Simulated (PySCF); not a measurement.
# C2H6Cl2Si (dichlorodimethylsilane): levels of theory compared

We compute a comparison of 5 runs (HF/3-21G, HF/def2-SVP, PBE0/6-31G*, BLYP/6-31G**, PBE0/def2-SVP) of C2H6Cl2Si (dichlorodimethylsilane). 

The calculation is run with PySCF 2.14.0.

**1. Starting point**

C2H6Cl2Si has 11 atoms, charge 0, and is taken as a singlet. As SMILES, `C[Si](C)(Cl)Cl`. Geometry: relaxed at PBE0-D4/def2-TZVP.

Bond lengths: C1–Si2 1.851 Å, Si2–C3 1.851 Å, Si2–Cl4 2.058 Å, Si2–Cl5 2.058 Å, C1–H6 1.093 Å, C1–H7 1.091 Å, C1–H8 1.093 Å, C3–H9 1.093 Å, C3–H10 1.091 Å, C3–H11 1.093 Å. Some angles: C1–Si2–C3 114.5°, C1–Si2–Cl4 108.6°, C1–Si2–Cl5 108.6°, C3–Si2–Cl4 108.6°, C3–Si2–Cl5 108.6°, Cl4–Si2–Cl5 107.7°, Si2–C1–H6 110.3°, Si2–C1–H7 110.5°, Si2–C1–H8 110.3°, Si2–C3–H9 110.3°.

**2. Energy and gradient at HF/3-21G (run 1)**

File run.py:

```python
import pyscf.grad
from pyscf import gto

mol = gto.M(
    atom='''
C     -1.474780     0.260330     0.569630
Si     0.049440     0.400780    -0.470390
C      1.413930    -0.753620     0.009340
Cl    -0.457830     0.039560    -2.432040
Cl     0.750400     2.332220    -0.351670
H     -1.240880     0.476080     1.614990
H     -2.234960     0.966850     0.231850
H     -1.886320    -0.749770     0.503510
H      1.724400    -0.565080     1.039920
H      2.278000    -0.616910    -0.643230
H      1.078600    -1.790430    -0.071900
''',
    verbose=4,
    charge=0,
    spin=0,
    basis='3-21g',
    max_memory=1860,
)

myscf = mol.RHF()
myscf.conv_tol = 1e-10
myscf.kernel()
if not myscf.converged:
    myscf = myscf.newton().run(myscf.mo_coeff, myscf.mo_occ)

energy = myscf.e_tot
print(f'total energy: {energy:.8f} hartree')
grad = myscf.Gradients().kernel()
myscf.analyze()
```

On the command line:

```sh
OMP_NUM_THREADS=1 python run.py
```

Output:

```text
PySCF version 2.14.0

[... 83 lines left out ...]
Two-electron Coulomb Energy =          938.359446530365858
[... 11 lines left out ...]
MO #9   energy= -7.96272796101076  occ= 2
[... 9 lines left out ...]
MO #19  energy= -1.10044447427918  occ= 2
[... 9 lines left out ...]
MO #29  energy= -0.520771321558538 occ= 2
[... 9 lines left out ...]
MO #39  energy= 0.28763544121773   occ= 0
[... 9 lines left out ...]
MO #49  energy= 0.763727452134447  occ= 0
[... 9 lines left out ...]
MO #59  energy= 1.10185349899927   occ= 0
[... 9 lines left out ...]
MO #69  energy= 2.07978907575965   occ= 0
[... 83 lines left out ...]
Dipole moment(X, Y, Z, Debye): -0.31426, -2.54770,  2.99017
```

It took 6.3 s on 1 thread of Intel Xeon Platinum 8259CL at 2.50GHz (Skylake/Cascade Lake), shared host; peak memory 0.14 GiB.

**3. Energy and forces at HF/def2-SVP (run 2)**

File job.py:

```python
import pyscf.grad
from pyscf import gto

mol = gto.M(
    atom='''
C       -1.474780       0.260330       0.569630
Si       0.049440       0.400780      -0.470390
C        1.413930      -0.753620       0.009340
Cl      -0.457830       0.039560      -2.432040
Cl       0.750400       2.332220      -0.351670
H       -1.240880       0.476080       1.614990
H       -2.234960       0.966850       0.231850
H       -1.886320      -0.749770       0.503510
H        1.724400      -0.565080       1.039920
H        2.278000      -0.616910      -0.643230
H        1.078600      -1.790430      -0.071900
''',
    charge=0,
    verbose=4,
    basis='def2-svp',
    max_memory=1860,
    spin=0,
)

hf = mol.RHF()
hf.conv_tol = 1e-10
hf.kernel()
if not hf.converged:
    hf = hf.newton().run(hf.mo_coeff, hf.mo_occ)

e_tot = hf.e_tot
print('E(%s) = %.9f' % ('HF', e_tot))
grad = hf.Gradients().kernel()
dip = hf.dip_moment()
pop, q = hf.mulliken_pop()
```

On the command line:

```sh
OMP_NUM_THREADS=1 python job.py
```

Output:

```text
PySCF version 2.14.0

[... 65 lines left out ...]
converged SCF energy = -1286.86234151981
[... 12 lines left out ...]
Dipole moment(X, Y, Z, Debye): -0.20276, -1.64375,  1.92918
[... 124 lines left out ...]
charge of   10H =      0.07022
```

Wall time 24 s (1 thread of Intel Xeon Platinum 8259CL at 2.50GHz (Skylake/Cascade Lake), shared host); peak memory 0.27 GiB.

Runs 3 to 4 aren't shown in full; the table further down has their settings and results.

**4. Energy and forces at PBE0/def2-SVP (run 5)**

File run.py:

```python
from pyscf import gto, dft

molecule = gto.M(
    atom='''
C     -2.786930     0.491952     1.076445
Si     0.093428     0.757364    -0.888908
C      2.671940    -1.424135     0.017650
Cl    -0.865173     0.074758    -4.595890
Cl     1.418050     4.407257    -0.664560
H     -2.344923     0.899661     3.051889
H     -4.223462     1.827082     0.438133
H     -3.564628    -1.416860     0.951496
H      3.258644    -1.067846     1.965164
H      4.304796    -1.165791    -1.215529
H      2.038259    -3.383422    -0.135871
''',
    charge=0,
    basis='def2-svp',
    max_memory=1860,
    unit='bohr',
    verbose=4,
    spin=0,
)

calc0 = dft.RKS(molecule)
calc0.xc = 'pbe0'
calc0.conv_tol = 1e-10
calc0.grids.level = 5
calc0.kernel()
if not calc0.converged:
    calc0 = calc0.newton().run(calc0.mo_coeff, calc0.mo_occ)

e_tot = calc0.e_tot
print('E = %.10f Eh' % e_tot)
grad = calc0.nuc_grad_method().kernel()
calc0.analyze()
```

On the command line:

```sh
OMP_NUM_THREADS=1 python run.py
```

Output:

```text
PySCF version 2.14.0

[... 96 lines left out ...]
DFT Exchange-Correlation Energy =      -90.090418744559415
[... 15 lines left out ...]
MO #14  energy= -5.38710918931365  occ= 2
[... 13 lines left out ...]
MO #28  energy= -0.38845866488919  occ= 2
[... 13 lines left out ...]
MO #42  energy= 0.14123381901834   occ= 0
[... 13 lines left out ...]
MO #56  energy= 0.572143117621829  occ= 0
[... 13 lines left out ...]
MO #70  energy= 0.796708523609164  occ= 0
[... 13 lines left out ...]
MO #84  energy= 1.29765917317973   occ= 0
[... 13 lines left out ...]
MO #98  energy= 1.95214865754713   occ= 0
[... 13 lines left out ...]
MO #112 energy= 2.94848712557032   occ= 0
[... 126 lines left out ...]
Dipole moment(X, Y, Z, Debye): -0.19297, -1.56440,  1.83605
```

Run time: 66 s. Hardware: 1 thread of Intel Xeon Platinum 8259CL at 2.50GHz (Skylake/Cascade Lake), shared host; peak memory 1.1 GiB.

**5. Overview of the runs**

| run | level | integration grid | energy (Eh) | dipole moment (D) | HOMO energy (eV) | LUMO energy (eV) | wall time |
| --- | --- | --- | --- | --- | --- | --- | --- |
| 1 | HF/3-21G | – | -1280.913186 | 3.94 | -12.07 | 4.46 | 6.3 s |
| 2 | HF/def2-SVP | – | -1286.862342 | 2.54 | -11.78 | 4.31 | 24 s |
| 3 | PBE0/6-31G* (spherical functions) | 5 | -1289.268458 | 2.87 | -8.60 | 1.10 | 76 s |
| 4 | BLYP/6-31G** (spherical functions) | 5 | -1289.715773 | 2.72 | -7.02 | 0.32 | 94 s |
| 5 | PBE0/def2-SVP | 5 | -1288.892265 | 2.42 | -8.51 | 1.44 | 66 s |

**6. What came out**

| quantity | value |
| --- | --- |
| run 5: total energy | -1288.89226 Eh |
| run 5: dipole moment | 2.42 D |
| run 5: HOMO energy | -8.51 eV |
| run 5: LUMO energy | 1.44 eV |
| run 5: HOMO–LUMO gap | 9.95 eV |
| run 5: largest force on an atom | 0.330 eV/Å |

**Reading.** The dipole moment (its size) runs from 2.42 D (PBE0/def2-SVP) to 3.94 D (HF/3-21G). The two ends differ in method and basis. The HOMO–LUMO gap runs from 7.34 eV (BLYP/6-31G**) to 16.53 eV (HF/3-21G). Totals of different functionals can't be ranked against each other. All runs together took 4.4 min, the longest 94 s.
